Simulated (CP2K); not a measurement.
**C3H5BF (SMILES B/C(C)=[C]\F) at PM3**

What is the energy difference between two shapes of C3H5BF at PM3? 

The results are computed with CP2K 2026.2.

2 further runs of the same task are left out: 2 that didn't finish.

## 1. Starting point

C3H5BF: 10 atoms, total charge 0, spin state doublet. SMILES: `B/C(C)=[C]\F`. The coordinates come from a GFN2-xTB relaxation.

Bond lengths: B1–C2 1.551 Å, C2–C3 1.508 Å, C2–C4 1.320 Å, C4–F5 1.320 Å, B1–H6 1.168 Å, B1–H7 1.166 Å, C3–H8 1.088 Å, C3–H9 1.088 Å, C3–H10 1.089 Å. Some angles: B1–C2–C3 119.9°, B1–C2–C4 120.3°, C3–C2–C4 119.9°, C2–C4–F5 130.6°, C2–B1–H6 118.1°, C2–B1–H7 120.1°, C2–C3–H8 109.9°, C2–C3–H9 111.3°, C2–C3–H10 109.8°, H6–B1–H7 121.8°.

## 2. A single-point energy at PM3

Contents of qs.inp:

```
&FORCE_EVAL
    METHOD QS
    &DFT
        MULTIPLICITY 2
        UKS T
        &QS
            METHOD PM3
            EPS_DEFAULT 1.0E-10
            &SE
                &COULOMB
                    CUTOFF [angstrom] 50
                    RC_RANGE [angstrom] 0
                &END
                &EXCHANGE
                    CUTOFF [angstrom] 50
                    RC_RANGE [angstrom] 0
                &END
            &END
        &END
        &POISSON
            PERIODIC NONE
            POISSON_SOLVER ANALYTIC
        &END
        &SCF
            SCF_GUESS ATOMIC
            EPS_SCF 1.0E-07
            MAX_SCF 100
            ADDED_MOS 2
            &DIAGONALIZATION
                ALGORITHM STANDARD
            &END
            &MIXING
                METHOD DIRECT_P_MIXING
                ALPHA 0.4
            &END
        &END
        &PRINT
            &MOMENTS
                PERIODIC F
                REFERENCE COM
                MAX_MOMENT 1
            &END
            &MO ON
                ENERGIES T
                OCCUPATION_NUMBERS T
                NDIGITS 6
                &EACH
                    QS_SCF 0
                &END
                ADD_LAST NUMERIC
            &END
            &HIRSHFELD OFF
            &END
        &END
    &END
    &SUBSYS
        &CELL
            ABC 19.2 19.1 20
            PERIODIC NONE
        &END
        &COORD
            SCALED T
            B    0.44710078   0.54654555   0.53964025
            C    0.50516953   0.49590157   0.51576625
            C    0.54476536   0.45270628   0.56613325
            C    0.51966432   0.49002094   0.45149625
            F    0.49259349   0.52198482   0.39906625
            H    0.43431432   0.54845393   0.59669225
            H    0.41735130   0.58108639   0.50097775
            H    0.50874505   0.42052565   0.59479425
            H    0.58264870   0.41891361   0.54178175
            H    0.57186276   0.48703874   0.60093375
        &END
    &END
&END

&GLOBAL
    PROJECT qs
    RUN_TYPE ENERGY
    PRINT_LEVEL MEDIUM
&END
```

On the command line:

```
$ OMP_NUM_THREADS=1 cp2k.psmp qs.inp > qs.out
```

Output:

```text
CP2K| version string:                                       CP2K version 2026.2
[...]
 GLOBAL| Method name                                                        CP2K
[...]
 GLOBAL| Run type                                                         ENERGY
[...]
                             - Atoms:                                         10
[...]
                             - Spherical basis functions:                     25
[...]
 Number of electrons:                                                         14
[...]
     1 P_Mix/Diag. 0.40E+00    0.0     0.37931501       -27.6960241357 -2.77E+01
[...]
    26 DIIS/Diag.  0.86E-07    0.0     0.00000009       -34.1041422120 -3.69E-13
  *** SCF run converged in    26 steps ***
  Core-core repulsion energy [eV]:                           1734.91941485573784
  Core Hamiltonian energy [eV]:                             -1479.81903699321765
  Two-electron integral energy [eV]:                        -2366.24256538176087
  Electronic energy [eV]:                                   -2662.94031968409809
  Total energy [eV]:                                         -928.02090482836024
  Atomic reference energy [eV]:                               928.91526980261528
  Heat of formation [kcal/mol]:                                20.62454790206231
[...]
 SE_DIPOLE| Moment [Debye]          0.00438620       0.13929905      -1.19431950
 SE_DIPOLE| Derivative [a.u.]       0.00000000       0.00000000       0.00000000
 ENERGY| Total FORCE_EVAL ( QS ) energy [hartree]            -34.104142211964842
[...]
```

Run time: 0.51 s. Hardware: 1 thread of Arm Neoverse N1, shared host; peak memory 0.13 GiB.

## 3. The distorted shape

Contents of gas.inp:

```
&GLOBAL
  PROJECT gas
  RUN_TYPE ENERGY
  PRINT_LEVEL MEDIUM
&END GLOBAL
&FORCE_EVAL
  METHOD QS
  &DFT
    MULTIPLICITY 2
    LSD T
    &QS
      METHOD PM3
      EPS_DEFAULT 1.0E-10
      &SE
        &COULOMB
          CUTOFF [angstrom] 50
          RC_RANGE [angstrom] 0
        &END COULOMB
        &EXCHANGE
          CUTOFF [angstrom] 50
          RC_RANGE [angstrom] 0
        &END EXCHANGE
      &END SE
    &END QS
    &POISSON
      PERIODIC NONE
      POISSON_SOLVER ANALYTIC
    &END POISSON
    &SCF
      SCF_GUESS ATOMIC
      EPS_SCF 1.0E-07
      MAX_SCF 40
      &OT
        MINIMIZER CG
        PRECONDITIONER FULL_SINGLE_INVERSE
      &END OT
      &OUTER_SCF
        EPS_SCF 1.0E-07
        MAX_SCF 10
      &END OUTER_SCF
    &END SCF
    &PRINT
      &MOMENTS
        PERIODIC F
        REFERENCE COM
        MAX_MOMENT 1
      &END MOMENTS
      &MO_CUBES
        NLUMO 3
        NHOMO -1
        WRITE_CUBE F
      &END MO_CUBES
      &HIRSHFELD OFF
      &END HIRSHFELD
    &END PRINT
  &END DFT
  &SUBSYS
    &CELL
      ABC 19.2 19.2 20
      PERIODIC NONE
    &END CELL
    &COORD
      SCALED T
      B    0.44402930   0.54236357   0.54118440
      C    0.49960930   0.48766253   0.51461815
      C    0.54367779   0.44200482   0.56837660
      C    0.52457096   0.49163544   0.44493400
      F    0.49104680   0.52004445   0.39916510
      H    0.43785982   0.54300904   0.59588595
      H    0.41615544   0.58294122   0.50926310
      H    0.51172117   0.41992398   0.58885695
      H    0.58384456   0.41705878   0.54284415
      H    0.57027451   0.48065904   0.60083490
    &END COORD
  &END SUBSYS
&END FORCE_EVAL
```

On the command line:

```
$ OMP_NUM_THREADS=1 cp2k.psmp gas.inp > gas.out
```

Output:

```text
CP2K| version string:                                       CP2K version 2026.2
[...]
 GLOBAL| Method name                                                        CP2K
[...]
 GLOBAL| Run type                                                         ENERGY
[...]
                             - Atoms:                                         10
[...]
                             - Spherical basis functions:                     25
[...]
 Number of electrons:                                                         14
[...]
     1 OT CG       0.80E-01    0.0     0.15878320       -29.1437017804 -2.91E+01
[...]
    18 OT CG       0.68E+00    0.0     0.00000006       -34.0001872419 -3.20E-12
  *** SCF run converged in    18 steps ***
  Core-core repulsion energy [eV]:                           1719.76416419210227
  Core Hamiltonian energy [eV]:                             -1476.26291314202263
  Two-electron integral energy [eV]:                        -2337.38679456908221
  Electronic energy [eV]:                                   -2644.95631042656396
  Total energy [eV]:                                         -925.19214623446135
  Atomic reference energy [eV]:                               928.91526980261528
  Heat of formation [kcal/mol]:                                85.85727592993864
[...]
 SE_DIPOLE| Moment [Debye]          0.00958356      -0.01794655      -1.08363565
 SE_DIPOLE| Derivative [a.u.]       0.00000000       0.00000000       0.00000000
 *** WARNING in qs_scf_post_se.F:140 :: Printing of MO cube files not ***
 *** implemented for Semi-Empirical method.                           ***
 ENERGY| Total FORCE_EVAL ( QS ) energy [hartree]            -34.000187241912215
[...]
```

Wall time 2.2 s (1 thread of Arm Neoverse N1, shared host); peak memory 0.14 GiB.

## 4. What came out

At PM3:

```
                                       quantity          value
                      first shape: total energy   -34.10414 Eh
                     first shape: dipole moment         1.20 D
first shape: HOMO energy (highest over α and β)      -10.29 eV
 first shape: LUMO energy (lowest over α and β)       -0.50 eV
                 first shape: heat of formation  20.6 kcal/mol
                  distorted shape: total energy   -34.00019 Eh
                 distorted shape: dipole moment         1.08 D
             distorted shape: heat of formation  85.9 kcal/mol
         energy change with the atoms displaced       2.829 eV
```

What this shows: With the atoms displaced the energy rises by 2.83 eV (65 kcal/mol). The first shape isn't relaxed at this level, so the change isn't measured from a minimum.
